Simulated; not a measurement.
# ZnPd: which structure is lowest, part 2 of 3

2 trial structures of ZnPd are relaxed, then compared.

DFT PBE, scalar-relativistic, plane waves, PAW.

## 6. Can this result be trusted?

The program finished normally. Convergence says nothing about whether the input makes sense.

Look at the input: scf.convergence.dr2_threshold is 1.0e-14. What could go wrong: threshold needlessly tight. Here it did no harm, as the sound run's energy shows (within 1 meV an atom).

To undo it: delete scf.convergence.dr2_threshold (the default then holds).

```csv
run,ending,energy change,pressure (GPa),gap (eV),force (eV/Å),cycles,time
step 4,converged,0,0.0,0.00,0.00,-,54 s
altered,converged,0.0 meV/atom,0.0,0.00,0.00,16,24 s
```

The changed convergence setting doesn't alter the result here (within 0.5 meV/atom).

## 7. Candidate B: LiPd type (P-6m2, No. 187)

The structure is hexagonal, space group P-6m2 (No. 187). Conventional cell: a = 2.804 Å, b = 2.804 Å, c = 4.204 Å, α = 90.00°, β = 90.00°, γ = 120.00°. Zn (site symmetry -6m2) has 6 Pd at 2.65 Å and 6 Zn at 2.80 Å as nearest neighbours. Pd (site symmetry -6m2) is surrounded by 6 Zn at 2.65 Å and 6 Pd at 2.80 Å.

```
CELL_PARAMETERS angstrom
2.80380 0.00000 0.00000
-1.40190 2.42816 0.00000
0.00000 0.00000 4.20419
ATOMIC_POSITIONS crystal
Zn 0.66667 0.33333 0.00000
Pd 0.00000 0.00000 0.50000
```

## 8. Quick check of gap, pressure and forces (candidate B)

File input.yaml:

```yaml
crystal:
  lattice:
    - [2.803802306, 0.0, 0.0]
    - [-1.401901153, 2.4281640242, 0.0]
    - [0.0, 0.0, 4.2041850165]
  atoms:
    - { symbol: Zn, position: [0.6666666667, 0.3333333333, 0.0] }
    - { symbol: Pd, position: [0.0, 0.0, 0.5] }
basis:
  ecutwfc: 420
kpoints:
  mp_grid: { grid: [6, 6, 4] }
hamiltonian:
  xc: pbe
scf:
  occupations: { method: gaussian, width: 0.1 }
  lower_state_search: "off"
output:
  forces: true
  stress: true
  eigenvalues: true
```

Launch:

```
$ dft run input.yaml --threads 1 --pin off --max-ram 2560MiB --backend cpu --events-out ev --progress --plain --runs-dir out
```

Log, cut to the lines that bear on the results:

```text
[...]
SCF converged after 6 iterations
Free energy (F): -10292.720004 eV
[...]
E sigma→0 (E₀):  -10292.717536 eV
Entropy (-TS):   -0.004936 eV (-2.468 meV/atom)
Fermi energy:    16.122963 eV
[...]
--- Forces (eV/Å), atoms counted from 1 ---
  atom   1  Zn     0.00000000     0.00000000     0.00000000
  atom   2  Pd     0.00000000    -0.00000000     0.00000000
[...]
--- Stress (GPa, compression-positive) ---
        5.560844      -0.000000       0.000000
       -0.000000       5.560844       0.000000
        0.000000       0.000000       0.692542
  P = ⅓ Tr σ = 3.9381 GPa (39.381 kbar)
--- Band table (eV; the first three rows and the last of 21) ---
  k-point 0: bands = ["-68.2867", "-34.0776", "-33.8579", "-33.8579", "6.8946", "8.6781", "9.1239", "9.1239", "9.4496", "9.4496", "11.7101", "13.2655", "13.2655", "14.6279", "14.6279", "15.7898", "20.9454", "32.1366", "32.5016"]
[...]
```

It took 1.7 s on 1 thread of Arm Neoverse V1, shared host; peak memory 0.28 GiB.

Read-out: pressure 3.9 GPa, largest force 0.00 eV/Å, gap on this mesh none (metal). The gap decides the next run's mesh: 24×24×14 points.

## 9. Full relaxation (candidate B)

input.yaml: that of step 8 with these lines changed.

```diff
@@ -11,3 +11,3 @@
 kpoints:
-  mp_grid: { grid: [6, 6, 4] }
+  mp_grid: { grid: [24, 24, 14] }
 hamiltonian:
@@ -16,3 +16,2 @@
   occupations: { method: gaussian, width: 0.1 }
-  lower_state_search: "off"
 output:
@@ -21 +20,6 @@
   eigenvalues: true
+relax:
+  adjacent_minimum: "off"
+  f_tol: 0.01
+  max_steps: 80
+  cell: { stress_tol: 0.05 }
```

Launch:

```
$ dft run input.yaml --threads 1 --pin off --max-ram 2560MiB --backend cpu --events-out ev --progress --plain --runs-dir out
```

Log:

```text
Warning: RAYON_NUM_THREADS=1 ignored (pool sized by the plan → 1); use --threads N
[... 9 set-up lines as earlier in the session ...]
Crystal: 2 atoms, lattice volume = 28.622 Å³
Basis set: ecut = 420 eV, 579 PW (Γ), exchange–correlation on 40×40×60 points (8 copies of the dense FFT grid, shifted against one another)
Bands: 19, of which v1, the nominal top of the filled ones, is band 15 counted from 1 (14 counted from 0)
Symmetry: 12 space group operations
Space group: P-6m2 (ITA 187), of the structure as read, at distance tolerance 3.1e-5 Å
k-points: 488 of 8064 (time reversal used)
[... 8 set-up lines as earlier in the session ...]
SCF iter   1: F=—  HF=-10292.695976 eV  |F-HF|=—  |Δ(HF+E_count)|=         —  Δρ=3.38e-3  dr2=2.32e-3  ethr=1.77e-3  ⟨swp⟩=5.2  Hψ=43901  notcnv=0
preconditioner: auto → none  [metal: Δε(μ)=0.020 eV  Ē_g=11.586 eV  σ=0.100 eV  W_gap=0.11  n_scr=8 (ndim 8)  ℏωp=32.6 eV  f_vac=0.000  D(μ)=0.77/eV (n_scr^D=2)  sad-step TF]
SCF iter   2: F=—  HF=-10292.696312 eV  |F-HF|=—  |Δ(HF+E_count)|=   3.36e-4  Δρ=1.72e-3  dr2=5.99e-4  ethr=7.75e-6  ⟨swp⟩=1.6  Hψ=14878  notcnv=0
SCF iter   3: F=—  HF=-10292.696378 eV  |F-HF|=—  |Δ(HF+E_count)|=   6.60e-5  Δρ=6.40e-4  dr2=1.03e-4  ethr=2.00e-6  ⟨swp⟩=2.0  Hψ=14233  notcnv=0
SCF iter   4: F=—  HF=-10292.696346 eV  |F-HF|=—  |Δ(HF+E_count)|=   3.22e-5  Δρ=1.70e-4  dr2=4.98e-6  ethr=3.44e-7  ⟨swp⟩=2.0  Hψ=13387  notcnv=0
SCF iter   5: F=—  HF=-10292.696352 eV  |F-HF|=—  |Δ(HF+E_count)|=   5.93e-6  Δρ=3.31e-5  dr2=1.70e-7  ethr=1.66e-8  ⟨swp⟩=2.1  Hψ=13744  notcnv=0
SCF iter   6: F=-10292.696352 eV  HF=-10292.696352 eV  |F-HF|=1.80e-8  |Δ(HF+E_count)|=   2.49e-7  Δρ=1.67e-5  dr2=4.13e-8  ethr=3.33e-10  ⟨swp⟩=5.2  Hψ=40335  notcnv=0
SCF 1 converged in 6 iterations: F = -10292.696352 eV  dr2 = 4.13e-8
relax step   1: F+E_penalty+E_count = -10292.69635221 eV  Δ(F+E_penalty+E_count) = +0.000e0 eV  max|allowed force component| = 6.014e-17 eV/Å  Δτ_max = 0.0000 Å  P = +4.617 GPa  Ω = 28.622 Å³  (6 SCF iters, dr2 threshold 1.00e-7 eV, accepted)
Crystal: 2 atoms, lattice volume = 29.911 Å³
Basis set: ecut = 420 eV, 577 PW (Γ), exchange–correlation on 40×40×60 points (8 copies of the dense FFT grid, shifted against one another)
[... 2 set-up lines as earlier in the session ...]
iter 1 solved again at ethr=1.09e-4 eV; its pass at ethr=3.10e-3 eV (dr2=3.28e-2 eV) is discarded
SCF iter   1: F=—  HF=-10292.736575 eV  |F-HF|=—  |Δ(HF+E_count)|=         —  Δρ=8.17e-3  dr2=3.27e-2  ethr=1.09e-4  ⟨swp⟩=2.0  Hψ=57922  notcnv=0
preconditioner: auto → none  [metal: Δε(μ)=0.017 eV  Ē_g=11.259 eV  σ=0.100 eV  W_gap=0.10  n_scr=8 (ndim 8)  ℏωp=31.8 eV  f_vac=0.000  D(μ)=0.73/eV (n_scr^D=2)]
SCF iter   2: F=—  HF=-10292.730510 eV  |F-HF|=—  |Δ(HF+E_count)|=   6.07e-3  Δρ=2.34e-3  dr2=2.04e-3  ethr=1.09e-4  ⟨swp⟩=1.1  Hψ=9375  notcnv=0
SCF iter   3: F=—  HF=-10292.730308 eV  |F-HF|=—  |Δ(HF+E_count)|=   2.02e-4  Δρ=6.40e-4  dr2=6.20e-5  ethr=6.80e-6  ⟨swp⟩=2.1  Hψ=13816  notcnv=0
SCF iter   4: F=—  HF=-10292.730329 eV  |F-HF|=—  |Δ(HF+E_count)|=   2.05e-5  Δρ=4.11e-4  dr2=3.52e-5  ethr=2.07e-7  ⟨swp⟩=2.2  Hψ=16741  notcnv=0
SCF iter   5: F=—  HF=-10292.730313 eV  |F-HF|=—  |Δ(HF+E_count)|=   1.58e-5  Δρ=6.43e-5  dr2=9.23e-7  ethr=1.17e-7  ⟨swp⟩=2.0  Hψ=12791  notcnv=0
SCF iter   6: F=—  HF=-10292.730313 eV  |F-HF|=—  |Δ(HF+E_count)|=   3.07e-8  Δρ=2.79e-5  dr2=2.26e-7  ethr=6.67e-10  ⟨swp⟩=7.0  Hψ=51234  notcnv=0
SCF iter   7: F=-10292.730313 eV  HF=-10292.730313 eV  |F-HF|=1.83e-9  |Δ(HF+E_count)|=   4.22e-8  Δρ=3.60e-6  dr2=3.76e-9  ethr=6.67e-10  ⟨swp⟩=4.0  Hψ=33320  notcnv=0
SCF 2 converged in 7 iterations: F = -10292.730313 eV  dr2 = 3.76e-9
relax step   2: F+E_penalty+E_count = -10292.73031273 eV  Δ(F+E_penalty+E_count) = -3.396e-2 eV  max|allowed force component| = 2.776e-17 eV/Å  Δτ_max = 0.0000 Å  P = -0.987 GPa  Ω = 29.911 Å³  energy of the carried Pulay correction = -8.156e-4 eV  (7 SCF iters, dr2 threshold 2.00e-7 eV, accepted)
Crystal: 2 atoms, lattice volume = 29.927 Å³
Basis set: ecut = 420 eV, 589 PW (Γ), exchange–correlation on 40×40×60 points (8 copies of the dense FFT grid, shifted against one another)
iter 1 solved again at ethr=5.35e-7 eV; its pass at ethr=3.10e-3 eV (dr2=1.61e-4 eV) is discarded
SCF iter   1: F=—  HF=-10292.734337 eV  |F-HF|=—  |Δ(HF+E_count)|=         —  Δρ=9.08e-4  dr2=1.33e-4  ethr=5.35e-7  ⟨swp⟩=2.2  Hψ=62526  notcnv=0
preconditioner: auto → none  [metal: Δε(μ)=0.008 eV  Ē_g=11.236 eV  σ=0.100 eV  W_gap=0.04  n_scr=8 (ndim 8)  ℏωp=31.8 eV  f_vac=0.000  D(μ)=0.76/eV (n_scr^D=2)]
SCF iter   2: F=—  HF=-10292.734308 eV  |F-HF|=—  |Δ(HF+E_count)|=   2.83e-5  Δρ=3.78e-4  dr2=1.82e-5  ethr=4.44e-7  ⟨swp⟩=2.5  Hψ=14741  notcnv=0
SCF iter   3: F=—  HF=-10292.734308 eV  |F-HF|=—  |Δ(HF+E_count)|=   5.23e-7  Δρ=1.40e-4  dr2=2.74e-6  ethr=6.07e-8  ⟨swp⟩=2.5  Hψ=17503  notcnv=0
iter 4 did not close the SCF: its close was put off for the readings that it lacked (scf_convergence_deferred on its scf_iter line)
SCF iter   4: F=-10292.734307 eV  HF=-10292.734307 eV  |F-HF|=3.90e-9  |Δ(HF+E_count)|=   1.12e-6  Δρ=4.92e-5  dr2=1.73e-7  ethr=9.13e-9  ⟨swp⟩=2.1  Hψ=13410  notcnv=0
iter 5 did not close the SCF: its close was put off for the readings that it lacked (scf_convergence_deferred on its scf_iter line)
SCF iter   5: F=-10292.734307 eV  HF=-10292.734307 eV  |F-HF|=9.20e-10  |Δ(HF+E_count)|=   2.56e-8  Δρ=5.61e-6  dr2=4.13e-9  ethr=5.77e-10  ⟨swp⟩=2.6  Hψ=16647  notcnv=0
SCF iter   6: F=-10292.734307 eV  HF=-10292.734307 eV  |F-HF|=5.46e-12  |Δ(HF+E_count)|=   1.33e-9  Δρ=9.57e-7  dr2=1.06e-10  ethr=1.38e-11  ⟨swp⟩=2.0  Hψ=33202  notcnv=0
SCF 3 converged in 6 iterations: F = -10292.734307 eV  dr2 = 1.06e-10
relax step   3: F+E_penalty+E_count = -10292.73430672 eV  Δ(F+E_penalty+E_count) = -3.994e-3 eV  max|allowed force component| = 5.089e-17 eV/Å  Δτ_max = 0.0000 Å  P = -0.790 GPa  Ω = 29.927 Å³  energy of the carried Pulay correction = -8.234e-4 eV  (6 SCF iters, dr2 threshold 2.00e-7 eV, accepted)
Crystal: 2 atoms, lattice volume = 29.821 Å³
iter 1 solved again at ethr=2.50e-6 eV; its pass at ethr=3.10e-3 eV (dr2=7.51e-4 eV) is discarded
SCF iter   1: F=—  HF=-10292.736561 eV  |F-HF|=—  |Δ(HF+E_count)|=         —  Δρ=1.31e-3  dr2=5.10e-4  ethr=2.50e-6  ⟨swp⟩=2.1  Hψ=63059  notcnv=0
preconditioner: auto → none  [metal: Δε(μ)=0.021 eV  Ē_g=11.256 eV  σ=0.100 eV  W_gap=0.12  n_scr=8 (ndim 8)  ℏωp=31.9 eV  f_vac=0.000  D(μ)=0.81/eV (n_scr^D=2)]
SCF iter   2: F=—  HF=-10292.736443 eV  |F-HF|=—  |Δ(HF+E_count)|=   1.18e-4  Δρ=5.20e-4  dr2=5.19e-5  ethr=1.70e-6  ⟨swp⟩=1.9  Hψ=13100  notcnv=0
SCF iter   3: F=—  HF=-10292.736439 eV  |F-HF|=—  |Δ(HF+E_count)|=   4.56e-6  Δρ=1.68e-4  dr2=4.51e-6  ethr=1.73e-7  ⟨swp⟩=2.6  Hψ=17537  notcnv=0
SCF iter   4: F=—  HF=-10292.736437 eV  |F-HF|=—  |Δ(HF+E_count)|=   1.91e-6  Δρ=6.35e-5  dr2=2.80e-7  ethr=1.50e-8  ⟨swp⟩=2.4  Hψ=15292  notcnv=0
iter 5 did not close the SCF: its close was put off for the readings that it lacked (scf_convergence_deferred on its scf_iter line)
SCF iter   5: F=-10292.736437 eV  HF=-10292.736437 eV  |F-HF|=5.27e-9  |Δ(HF+E_count)|=   1.72e-8  Δρ=9.37e-6  dr2=9.92e-9  ethr=9.35e-10  ⟨swp⟩=2.5  Hψ=16412  notcnv=0
SCF iter   6: F=-10292.736437 eV  HF=-10292.736437 eV  |F-HF|=3.27e-11  |Δ(HF+E_count)|=   1.40e-9  Δρ=1.63e-6  dr2=2.66e-10  ethr=3.31e-11  ⟨swp⟩=3.1  Hψ=36311  notcnv=0
SCF 4 converged in 6 iterations: F = -10292.736437 eV  dr2 = 2.66e-10
relax step   4: F+E_penalty+E_count = -10292.73643666 eV  Δ(F+E_penalty+E_count) = -2.130e-3 eV  max|allowed force component| = 7.864e-17 eV/Å  Δτ_max = 0.0000 Å  P = +0.016 GPa  Ω = 29.821 Å³  energy of the carried Pulay correction = -7.545e-4 eV  (6 SCF iters, dr2 threshold 2.00e-7 eV, accepted)
Crystal: 2 atoms, lattice volume = 29.830 Å³
iter 1 solved again at ethr=4.48e-8 eV; its pass at ethr=3.10e-3 eV (dr2=1.35e-5 eV) is discarded
SCF iter   1: F=—  HF=-10292.736444 eV  |F-HF|=—  |Δ(HF+E_count)|=         —  Δρ=1.48e-4  dr2=4.21e-6  ethr=4.48e-8  ⟨swp⟩=3.0  Hψ=60287  notcnv=0
preconditioner: auto → none  [metal: Δε(μ)=0.011 eV  Ē_g=11.252 eV  σ=0.100 eV  W_gap=0.06  n_scr=8 (ndim 8)  ℏωp=31.9 eV  f_vac=0.000  D(μ)=0.81/eV (n_scr^D=2)]
SCF iter   2: F=—  HF=-10292.736449 eV  |F-HF|=—  |Δ(HF+E_count)|=   4.96e-6  Δρ=5.25e-5  dr2=3.92e-7  ethr=1.40e-8  ⟨swp⟩=2.1  Hψ=16487  notcnv=0
SCF iter   3: F=—  HF=-10292.736449 eV  |F-HF|=—  |Δ(HF+E_count)|=   2.94e-8  Δρ=1.55e-5  dr2=3.28e-8  ethr=1.31e-9  ⟨swp⟩=2.4  Hψ=14350  notcnv=0
iter 4 did not close the SCF: its close was put off for the readings that it lacked (scf_convergence_deferred on its scf_iter line)
SCF iter   4: F=-10292.736449 eV  HF=-10292.736449 eV  |F-HF|=4.45e-9  |Δ(HF+E_count)|=   4.72e-9  Δρ=6.10e-6  dr2=4.94e-9  ethr=1.09e-10  ⟨swp⟩=2.6  Hψ=18166  notcnv=0
iter 5 did not close the SCF: its close was put off for the readings that it lacked (scf_convergence_deferred on its scf_iter line)
SCF iter   5: F=-10292.736449 eV  HF=-10292.736449 eV  |F-HF|=1.09e-11  |Δ(HF+E_count)|=  6.44e-10  Δρ=9.44e-7  dr2=9.68e-11  ethr=1.65e-11  ⟨swp⟩=2.3  Hψ=14356  notcnv=0
SCF iter   6: F=-10292.736449 eV  HF=-10292.736449 eV  |F-HF|=1.82e-12  |Δ(HF+E_count)|=  4.18e-11  Δρ=1.53e-7  dr2=3.48e-12  ethr=1.00e-12  ⟨swp⟩=2.9  Hψ=31081  notcnv=0
SCF 5 converged in 6 iterations: F = -10292.736449 eV  dr2 = 3.48e-12
relax step   5: F+E_penalty+E_count = -10292.73644935 eV  Δ(F+E_penalty+E_count) = -1.269e-5 eV  max|allowed force component| = 4.626e-17 eV/Å  Δτ_max = 0.0000 Å  P = +0.016 GPa  Ω = 29.830 Å³  energy of the carried Pulay correction = -7.601e-4 eV  (6 SCF iters, dr2 threshold 1.59e-8 eV, accepted)
Initial wavefunctions: pseudopotential atomic-orbital guess (no wavefunctions were taken with the density)
iter 1 solved again at ethr=3.44e-8 eV; its pass at ethr=3.10e-3 eV (dr2=1.03e-5 eV) is discarded
SCF iter   1: F=—  HF=-10292.736661 eV  |F-HF|=—  |Δ(HF+E_count)|=         —  Δρ=7.26e-4  dr2=3.88e-6  ethr=3.44e-8  ⟨swp⟩=2.8  Hψ=67170  notcnv=0
preconditioner: auto → none  [metal: Δε(μ)=0.012 eV  Ē_g=11.251 eV  σ=0.100 eV  W_gap=0.07  n_scr=8 (ndim 8)  ℏωp=31.9 eV  f_vac=0.000  D(μ)=0.81/eV (n_scr^D=2)]
SCF iter   2: F=—  HF=-10292.737068 eV  |F-HF|=—  |Δ(HF+E_count)|=   4.08e-4  Δρ=3.65e-4  dr2=1.24e-6  ethr=1.29e-8  ⟨swp⟩=2.0  Hψ=11875  notcnv=0
SCF iter   3: F=—  HF=-10292.737198 eV  |F-HF|=—  |Δ(HF+E_count)|=   1.30e-4  Δρ=5.56e-5  dr2=2.29e-7  ethr=4.12e-9  ⟨swp⟩=2.0  Hψ=13191  notcnv=0
SCF iter   4: F=—  HF=-10292.737200 eV  |F-HF|=—  |Δ(HF+E_count)|=   1.77e-6  Δρ=9.36e-6  dr2=1.77e-9  ethr=7.64e-10  ⟨swp⟩=2.0  Hψ=13276  notcnv=0
SCF iter   5: F=—  HF=-10292.737200 eV  |F-HF|=—  |Δ(HF+E_count)|=   7.56e-8  Δρ=1.49e-6  dr2=3.17e-10  ethr=5.89e-12  ⟨swp⟩=2.0  Hψ=14611  notcnv=0
SCF iter   6: F=—  HF=-10292.737200 eV  |F-HF|=—  |Δ(HF+E_count)|=   1.28e-9  Δρ=2.75e-7  dr2=3.07e-11  ethr=1.06e-12  ⟨swp⟩=2.0  Hψ=14686  notcnv=0
SCF iter   7: F=-10292.737200 eV  HF=-10292.737200 eV  |F-HF|=3.64e-12  |Δ(HF+E_count)|=  3.64e-12  Δρ=5.48e-8  dr2=6.11e-13  ethr=1.00e-12  ⟨swp⟩=5.0  Hψ=37193  notcnv=0
SCF 6 converged in 7 iterations: F = -10292.737200 eV  dr2 = 6.11e-13
relax step   6: F+E_penalty+E_count = -10292.73720006 eV  Δ(F+E_penalty+E_count) = -7.507e-4 eV  max|allowed force component| = 4.163e-17 eV/Å  Δτ_max = 0.0000 Å  P = +0.022 GPa  Ω = 29.830 Å³  stress off target by 3.07e-2 GPa  SCF on the basis re-selected at this cell (its energy is not comparable with the rows above)  (7 SCF iters)
basis re-selected at this cell: Δ(F+E_penalty+E_count) = -7.507e-4 eV, ΔP = +0.006 GPa vs the last step (what re-selecting the basis moved, of the pressure what is left beyond the Pulay correction that the steps carried, after the strain that the cell walked since its last selection, with what the two solves' SCF thresholds leave and, on support functions, any second-order correction that the steps lacked; it is no measure of the basis error at this ecutwfc). This SCF's stress stands 3.07e-2 GPa from its target on what of the cell is left free (relax.cell.stress_tol is 5.00e-2 GPa) and its largest allowed force component is 4.16e-17 eV/Å (relax.f_tol is 1.00e-2 eV/Å): within both
SCF converged after 7 iterations
Free energy (F): -10292.737200 eV
Harris-Foulkes:  -10292.737200 eV  (|F-HF|=3.64e-12)
Internal energy: -10292.733149 eV  (E = F + TS)
E sigma→0 (E₀):  -10292.735175 eV
Entropy (-TS):   -0.004051 eV (-2.025 meV/atom)
Fermi energy:    15.261914 eV
--- Per-component energies (eV) ---
  E_band       = -114.855382
  E_kinetic    = 645.631183
  E_local      = -3439.983356  (includes V_loc(G=0)·N_el)
  E_nonlocal   = 829.022578
  E_hartree    = 1419.334312
  E_xc         = -306.584994
  E_vxc        = -264.516882  (∫ρ·V_xc dr)
  E_paw        = -5576.532135  (= ΣΔE_a)
  E_vpaw       = -723.677346  (= ΣTr[D̂ρ^β])
  E_aug_tail   = -0.000223  (compensation charges beyond the density's cutoff)
  E_ewald      = -3863.620514
  E_smearing   = -0.004051  (= −TS)
  E_closure    = 0.000000  (closes the sum)
  Σ components = -10292.737200   (vs F -10292.737200, Δ=0.00e0)
--- Forces (eV/Å), atoms counted from 1 ---
  atom   1  Zn     0.00000000     0.00000000     0.00000000
  atom   2  Pd    -0.00000000    -0.00000000     0.00000000
  max |Σ_I F_I| component: 4.63e-17 eV/Å
--- Stress (GPa, compression-positive) ---
        0.030748      -0.000000       0.000000
       -0.000000       0.030748       0.000000
        0.000000       0.000000       0.005239
  P = ⅓ Tr σ = 0.0222 GPa (0.222 kbar)
--- Band table (eV; the first three rows and the last of 488) ---
  k-point 0: bands = ["-68.9598", "-34.7969", "-34.5620", "-34.5620", "6.3753", "7.9648", "8.3569", "8.3569", "8.5964", "8.5964", "11.3284", "12.6199", "12.6199", "13.7253", "13.7253", "15.7170", "20.9638", "30.0896", "30.0896"]
  k-point 1: bands = ["-68.9598", "-34.7970", "-34.5620", "-34.5620", "6.4258", "7.9756", "8.3537", "8.3537", "8.5965", "8.5965", "11.3056", "12.6262", "12.6262", "13.7228", "13.7228", "15.4191", "21.3531", "30.1095", "30.1095"]
  k-point 2: bands = ["-68.9598", "-34.7974", "-34.5620", "-34.5620", "6.5745", "8.0086", "8.3450", "8.3450", "8.5961", "8.5961", "11.2316", "12.6442", "12.6442", "13.7154", "13.7154", "14.7241", "22.3282", "30.1572", "30.1572"]
  k-point 487: bands = ["-68.9409", "-34.7738", "-34.6837", "-34.6821", "8.1803", "8.2984", "8.3801", "8.3956", "8.4388", "11.3726", "11.5445", "12.1337", "12.6689", "13.4707", "16.6302", "19.4432", "19.5276", "19.8544", "21.5200"]
--- Relaxed structure (5 steps of the walk, 5 accepted, 1 SCFs on fresh bases) ---
  F+E_penalty+E_count = -10292.73720006 eV   max|allowed force component| = 4.163e-17 eV/Å   (the final SCF, on the basis selected at the relaxed cell)
  cell:  # Å, volume = 29.8305 Å³
    - [2.9101162231337434, 7.061204498851636e-34, 0.0]
    - [-1.4550581115668717, 2.5202345771990458, 0.0]
    - [0.0, 0.0, 4.067324836218278]
  atoms:
    - { symbol: Zn, position: [0.6666666666666665, 0.33333333333333326, 0.0] }
    - { symbol: Pd, position: [-3.7007434155248937e-17, -1.3748159255349742e-33, 0.49999999999999994] }
```

It took 3.3 min on 1 thread of Arm Neoverse V1, shared host; peak memory 0.57 GiB.

The steps of the relaxation:

```
step  energy from step 1 (eV/cell)  largest force component (eV/Å)  pressure (GPa)  volume (Å³)
   1                        0.0000                          0.0000            4.62        28.62
   2                       -0.0340                          0.0000           -0.99        29.91
   3                       -0.0380                          0.0000           -0.79        29.93
   4                       -0.0401                          0.0000            0.02        29.82
   5                       -0.0401                          0.0000            0.02        29.83
   6                       -0.0408                          0.0000            0.02        29.83
```

Step 1 is the start. Step 6 repeats the geometry before it on a plane-wave basis chosen anew for that cell, so its energy need not be comparable with the rows above.

|  | before | after | change |
| --- | --- | --- | --- |
| a (Å) | 2.804 | 2.910 | +3.8 % |
| b (Å) | 2.804 | 2.910 | +3.8 % |
| c (Å) | 4.204 | 4.067 | -3.3 % |
| volume (Å³/atom) | 14.31 | 14.92 | +4.2 % |
| shortest distance (Å) | 2.653 | 2.638 | -0.6 % |
| space group (0.01 Å) | P-6m2 | P-6m2 | same |

The run keeps the 12 symmetry operations of the start, so it could not have lowered the symmetry.

## 10. Variant: mp_grid.shift [0.5, 0.5, 0.5], xc r2scan, ecutwfc left out

File input.yaml:

```yaml
crystal:
  lattice:
    - [2.9101162231, 0.0, 0.0]
    - [-1.4550581116, 2.5202345772, 0.0]
    - [0.0, 0.0, 4.0673248362]
  atoms:
    - { symbol: Zn, position: [0.6666666667, 0.3333333333, 0.0] }
    - { symbol: Pd, position: [0.0, 0.0, 0.5] }
kpoints:
  mp_grid: { grid: [24, 24, 14], shift: [0.5, 0.5, 0.5] }
hamiltonian:
  xc: r2scan
scf:
  occupations: { method: gaussian, width: 0.1 }
output:
  forces: true
  eigenvalues: true
  stress: true
```

Launch:

```
$ dft run input.yaml --threads 1 --pin off --max-ram 2560MiB --backend cpu --events-out ev --progress --plain --runs-dir out
```

Log, cut to the lines that bear on the results:

```text
Warning: crystal.symmetry: narrowed to the stabiliser of the k-point mesh — unitary ops 12 → 4; excluded 8 operations that carry a point of the 24×24×14 mesh (shift [0.5, 0.5, 0.5]) off the mesh (the run samples exactly the mesh kpoints.mp_grid names, as under crystal.symmetry.detect: [...]
Warning: RAYON_NUM_THREADS=1 ignored (pool sized by the plan → 1); use --threads N
[...]
[... 1 set-up line as earlier in the session ...]
Pseudopotential: Zn, paw, valence charge 12, recommended cutoff 500 eV (meta_gga), Zn.paw
Pseudopotential: Pd, paw, valence charge 18, recommended cutoff 500 eV (meta_gga), Pd.paw
[...]
Fermi energy:    15.113520 eV
[...]
--- Forces (eV/Å), atoms counted from 1 ---
  atom   1  Zn     0.00140490    -0.00081112     0.00000000
  atom   2  Pd    -0.00140547     0.00081145     0.00000000
[...]
--- Stress (GPa, compression-positive) ---
       -4.217562      -0.028597       0.000000
       -0.028597      -4.250583       0.000000
        0.000000       0.000000      -5.950847
  P = ⅓ Tr σ = -4.8063 GPa (-48.063 kbar)
--- Band table (eV; the first three rows and the last of 1092) ---
  k-point 0: bands = ["-71.4948", "-36.5043", "-36.2614", "-36.2584", "5.9899", "7.4928", "7.8669", "7.8769", "8.1104", "8.1137", "11.0407", "12.3337", "12.3704", "13.3638", "13.4531", "15.6940", "21.2473", "30.1209", "30.3757"]
[...]
```

Wall time 2.2 min (1 thread of Arm Neoverse V1, shared host); peak memory 1.1 GiB.

```csv
run,ending,energy change,pressure (GPa),gap (eV),force (eV/Å),cycles,time
step 9,converged,-,0.0,0.00,0.00,-,3.3 min
variant,converged,not comparable,-4.8,0.00,0.00,8,2.2 min
```

After a change of functional the difference of the totals has no physical meaning; the pressure goes from 0.0 to -4.8 GPa. The k-point mesh and cutoff changed too.

(Continued in part 3 of 3.)
